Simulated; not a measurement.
Write a Python script for the DFT code, driven from Python that makes a ladder of methods at one geometry of AlCl₃H₃P, SMILES [PH3+][Al-]([Cl])([Cl])[Cl]. Use (for the species named): PBE0, cc-pVDZ basis, multiplicity 1. The script varies functional: pbe0, lda, blyp, pbe, hf, hse06.

```
atom    x (Å)    y (Å)    z (Å)
   P  -1.0698  -0.1913   0.5502
  Al   0.9196   0.1085  -0.4585
  Cl   2.2535  -1.4830   0.2226
  Cl   0.7659  -0.0068  -2.6558
  Cl   1.7626   2.0774   0.0648
   H  -1.4146   1.0163   1.2976
   H  -1.0614  -1.2730   1.3828
   H  -2.0636  -0.3052  -0.4596
```

`methods_alcl3h3p.py`
```python
from pathlib import Path
import logging
import sys

import dft
import numpy as np

logging.basicConfig(stream=sys.stdout, format="[%(levelname)s] %(message)s")
log = logging.getLogger("dft_job")
log.setLevel(logging.INFO)

geometry_ang = [
    ("P", (-1.0698, -0.1913, 0.5502)),
    ("Al", (0.9196, 0.1085, -0.4585)),
    ("Cl", (2.2535, -1.483, 0.2226)),
    ("Cl", (0.7659, -0.0068, -2.6558)),
    ("Cl", (1.7626, 2.0774, 0.0648)),
    ("H", (-1.4146, 1.0163, 1.2976)),
    ("H", (-1.0614, -1.273, 1.3828)),
    ("H", (-2.0636, -0.3052, -0.4596)),
]
mol = dft.Crystal.molecule()
for symbol, xyz in geometry_ang:
    mol = mol.atom(symbol, xyz)

job = mol.calculation().basis(gaussian="cc-pVDZ")

log.info("functional    E (Ha)        dipole (D)   HOMO (eV)  LUMO (eV)")
for name in ["pbe0", "lda", "blyp", "pbe", "hf", "hse06"]:
    summary = job.functional(name).forces().orbitals().run(threads=1, runs_dir="runs").report
    lines = Path(summary["orbitals_path"]).read_text().splitlines()
    field_of = lambda key: [line.split("=")[1].strip() for line in lines if line.startswith(key)]
    orbitals = [(27.211386 * float(e), s, float(n)) for e, s, n in zip(field_of("Ene="), field_of("Spin="), field_of("Occup="))]
    homo = max(e for e, _, n in orbitals if n > 0.5)
    lumo = min(e for e, _, n in orbitals if n < 0.5)
    dipole = 4.803205 * np.linalg.norm(summary["charge_distribution"]["dipole_moment_e_ang"])
    log.info(f"{name:10s} {summary['free_energy_ev'] / 27.211386246:14.6f} {dipole:9.3f} {homo:11.3f} {lumo:10.3f}")
```

```console
$ python methods_alcl3h3p.py
[INFO] functional    E (Ha)        dipole (D)   HOMO (eV)  LUMO (eV)
[INFO] pbe0         -1965.689752     9.240      -8.000     -1.813
[INFO] lda          -1959.565612     8.852      -6.674     -2.729
[INFO] blyp         -1966.346930     8.808      -6.344     -2.444
[INFO] pbe          -1965.510032     8.853      -6.577     -2.633
[INFO] hf           -1963.119942     9.900     -11.281      1.603
[INFO] hse06        -1965.653703     9.224      -7.598     -2.191
```

Reading the output:
- Total energies depend on the basis set; only differences at equal settings carry meaning.
- The geometry is a force-field or estimated start, not a minimum of this method, and the basis set is short of its limit. A lower total doesn't mark the better method: functionals have no common bound, and MP2 and coupled cluster aren't variational.
- Levels such as HOMO and LUMO are orbital energies: with these approximate functionals they aren't the ionisation energy and electron affinity, and their gap isn't the fundamental gap.
- For Al to Cl the sets with a tight d function, cc-pV(X+d)Z, are usual.
- hse06 follows the composition of plane-wave codes, whose totals differ by tens of mHa, up to about 0.1 Ha, from the form usual in Gaussian-basis programs (wpbeh).
- Finished in 30 s on 1 thread of Arm Neoverse V1 (shared host), peak memory 0.35 GiB.
